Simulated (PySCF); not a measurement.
# C6H7N (4-methylpyridine) at 6 levels

Aim: a comparison of 6 runs (PBE/6-31G*, SVWN5/6-31G*, TPSS/6-31G*, r2SCAN/6-31G*, revPBE/6-31G*, CCSD(T)/6-31G*) of C6H7N (4-methylpyridine). 

The results are computed with PySCF 2.14.0.

1 further run of the same task is left out (set aside as unsound or not needed).

### 1 The structure to begin with

C6H7N has 14 atoms, charge 0, and is taken as a singlet. As SMILES, `Cc1ccncc1`. The C6–H13 distance was set to 1.948 Å, away from the relaxed value. At this shape a bond of the SMILES string is far longer than usual.

Bond lengths: C1–C2 1.496 Å, C2–C3 1.390 Å, C3–C4 1.385 Å, C4–N5 1.322 Å, N5–C6 1.323 Å, C2–C7 1.391 Å, C6–C7 1.385 Å, C1–H8 1.088 Å, C1–H9 1.091 Å, C1–H10 1.088 Å, C3–H11 1.080 Å, C4–H12 1.083 Å, C7–H14 1.080 Å. Some angles: C1–C2–C3 121.4°, C1–C2–C7 121.3°, C3–C2–C7 117.3°, C2–C3–C4 119.0°, C3–C4–N5 123.6°, C4–N5–C6 117.6°, N5–C6–C7 123.5°, C2–C7–C6 119.0°, C2–C1–H8 110.9°, C2–C1–H9 109.7°.

### 2 A single-point energy at PBE/6-31G(d) (spherical functions) (run 1)

job.py reads:

```python
from pyscf import gto, dft

molecule = gto.M(
    atom='''
C      0.576159    -3.901663     2.886821
C     -0.170416    -2.171996     0.779361
C     -1.695746    -2.999035    -1.193872
C     -2.363386    -1.306918    -3.076758
N     -1.627753     1.079561    -3.112625
C     -0.176028     1.872584    -1.239169
C      0.600272     0.341188     0.735311
H      0.691696    -5.846871     2.233222
H     -0.834957    -3.815964     4.386735
H      2.387026    -3.346877     3.684758
H     -2.349440    -4.931072    -1.261279
H     -3.546184    -1.889218    -4.641092
H      0.841382     5.407225    -1.410303
H      1.788871     1.086194     2.217707
''',
    charge=0,
    max_memory=1860,
    basis='6-31g*',
    spin=0,
    verbose=4,
    unit='bohr',
)

ks = dft.RKS(molecule, xc='pbe')
ks.grids.level = 5
ks.conv_tol = 1e-10
ks.kernel()
if not ks.converged:
    ks = ks.newton().run(ks.mo_coeff, ks.mo_occ)

e_final = ks.e_tot
print('E(%s) = %.9f' % ('PBE', e_final))
```

Launch:

```console
$ OMP_NUM_THREADS=1 python job.py
```

What it wrote:

```text
PySCF version 2.14.0

[... 93 lines left out ...]
converged SCF energy = -287.106642729381
E(PBE) = -287.106642729
```

Run time: 55 s. Hardware: 1 thread of Arm Neoverse V2, shared host; peak memory 0.62 GiB.

### 3 The energy at SVWN5/6-31G(d) (spherical functions) (run 2)

calc.py reads:

```python
from pyscf import gto, dft

mol = gto.M(
    atom='''
C      0.304890    -2.064671     1.527640
C     -0.090180    -1.149371     0.412420
C     -0.897350    -1.587021    -0.631770
C     -1.250650    -0.691591    -1.628150
N     -0.861370     0.571279    -1.647130
C     -0.093150     0.990929    -0.655740
C      0.317650     0.180549     0.389110
H      0.366030    -3.094031     1.181770
H     -0.441840    -2.019321     2.321360
H      1.263160    -1.771091     1.949890
H     -1.243270    -2.609411    -0.667440
H     -1.876560    -0.999731    -2.455960
H      0.445240     2.861380    -0.746300
H      0.946630     0.574789     1.173560
''',
    spin=0,
    verbose=3,
    basis='6-31g*',
    max_memory=1860,
)

ks = dft.RKS(mol, xc='svwn')
ks.conv_tol = 1e-10
ks.grids.level = 5
ks.kernel()
if not ks.converged:
    ks = ks.newton().run(ks.mo_coeff, ks.mo_occ)

etot = ks.e_tot
print('E = %.10f Eh' % etot)
```

Launch:

```console
$ OMP_NUM_THREADS=1 python calc.py
```

What it wrote:

```text
converged SCF energy = -284.873279323023
E = -284.8732793230 Eh
```

Wall time 35 s (1 thread of Arm Neoverse V2, shared host); peak memory 0.43 GiB.

Runs 3 to 4 aren't shown in full; the table further down has their settings and results.

### 4 The energy at revPBE/6-31G(d) (spherical functions) (run 5)

run.py reads:

```python
from pyscf import gto, dft

mol = gto.M(
    atom='''
C    0.304890  -2.064671   1.527640
C   -0.090180  -1.149371   0.412420
C   -0.897350  -1.587021  -0.631770
C   -1.250650  -0.691591  -1.628150
N   -0.861370   0.571279  -1.647130
C   -0.093150   0.990929  -0.655740
C    0.317650   0.180549   0.389110
H    0.366030  -3.094031   1.181770
H   -0.441840  -2.019321   2.321360
H    1.263160  -1.771091   1.949890
H   -1.243270  -2.609411  -0.667440
H   -1.876560  -0.999731  -2.455960
H    0.445240   2.861380  -0.746300
H    0.946630   0.574789   1.173560
''',
    verbose=3,
    max_memory=1860,
    charge=0,
    basis='6-31g*',
)

calc0 = dft.RKS(mol)
calc0.xc = 'revpbe'
calc0.grids.level = 5
calc0.conv_tol = 1e-10
calc0.kernel()
if not calc0.converged:
    calc0 = calc0.newton().run(calc0.mo_coeff, calc0.mo_occ)

e_final = calc0.e_tot
print('E = %.10f Eh' % e_final)
```

Launch:

```console
$ OMP_NUM_THREADS=1 python run.py
```

What it wrote:

```text
converged SCF energy = -287.401446124048
E = -287.4014461240 Eh
```

Run time: 55 s. Hardware: 1 thread of Arm Neoverse V2, shared host; peak memory 0.62 GiB.

### 5 A single-point energy at CCSD(T)/6-31G(d) (spherical functions) (run 6)

run.py reads:

```python
from pyscf import gto, cc

mol = gto.M(
    atom='''
C    0.304890  -2.064671   1.527640
C   -0.090180  -1.149371   0.412420
C   -0.897350  -1.587021  -0.631770
C   -1.250650  -0.691591  -1.628150
N   -0.861370   0.571279  -1.647130
C   -0.093150   0.990929  -0.655740
C    0.317650   0.180549   0.389110
H    0.366030  -3.094031   1.181770
H   -0.441840  -2.019321   2.321360
H    1.263160  -1.771091   1.949890
H   -1.243270  -2.609411  -0.667440
H   -1.876560  -0.999731  -2.455960
H    0.445240   2.861380  -0.746300
H    0.946630   0.574789   1.173560
''',
    basis='6-31g*',
    max_memory=1860,
    verbose=3,
)

myscf = mol.RHF()
myscf.conv_tol = 1e-10
myscf.kernel()
if not myscf.converged:
    myscf = myscf.newton().run(myscf.mo_coeff, myscf.mo_occ)

mycc = cc.CCSD(myscf, frozen=7)
mycc.kernel()
e_t = mycc.ccsd_t()
e_tot = mycc.e_tot + e_t
print('Final energy', e_tot)
```

Launch:

```console
$ OMP_NUM_THREADS=1 python run.py
```

What it wrote:

```text
converged SCF energy = -285.582042174597
E(CCSD) = -286.5638899801315  E_corr = -0.9818478055342215
CCSD(T) correction = -0.0459822249437992
Final energy -286.60987220507536
```

Wall time 3.5 min (1 thread of Arm Neoverse V2, shared host); peak memory 1.1 GiB.

### 6 All runs side by side

| run | level | integration grid | frozen core orbitals | energy (Eh) | dipole moment (D) of the reference | HOMO energy (eV) | LUMO energy (eV) | wall time |
| --- | --- | --- | --- | --- | --- | --- | --- | --- |
| 1 | PBE/6-31G* (spherical functions) | 5 | – | -287.106643 | 3.63 | -5.60 | -2.10 | 55 s |
| 2 | SVWN5/6-31G* (spherical functions) | 5 | – | -284.873279 | 3.56 | -5.63 | -2.12 | 35 s |
| 3 | TPSS/6-31G* (spherical functions) | 5 | – | -287.531177 | 3.75 | -5.76 | -2.05 | 2 min |
| 4 | r2SCAN/6-31G* (spherical functions) | 5 | – | -287.300596 | 3.73 | -5.94 | -2.08 | 1.9 min |
| 5 | revPBE/6-31G* (spherical functions) | 5 | – | -287.401446 | 3.67 | -5.59 | -2.08 | 55 s |
| 6 | CCSD(T)/6-31G* (spherical functions) | – | 7 | -286.609872 | 3.77 | -9.66 | 2.47 | 3.5 min |

### 7 Summary of results

```
                                          quantity          value
                               run 6: total energy  -286.60987 Eh
       run 6: dipole moment (Hartree–Fock density)         3.77 D
        run 6: HOMO energy (Hartree–Fock orbitals)       -9.66 eV
        run 6: LUMO energy (Hartree–Fock orbitals)        2.47 eV
      run 6: HOMO–LUMO gap (Hartree–Fock orbitals)       12.13 eV
run 6: correlation energy (7 core orbitals frozen)    -1027.8 mEh
                             run 6: (T) correction     -45.98 mEh
                              run 6: T1 diagnostic          0.014
```

In words: Over runs 1, 2, 3, 4, 5 the dipole moment (its size) runs from 3.56 D (SVWN5/6-31G*) to 3.75 D (TPSS/6-31G*). Over runs 1, 2, 3, 4, 5 the HOMO–LUMO gap runs from 3.50 eV (PBE/6-31G*) to 3.86 eV (r2SCAN/6-31G*). Totals of different functionals can't be ranked against each other. In runs 1, 2, 3, 4, 5, 6 a closed-shell determinant meets a far-stretched bond, which it describes badly. All runs together took 9.7 min, the longest 3.5 min.
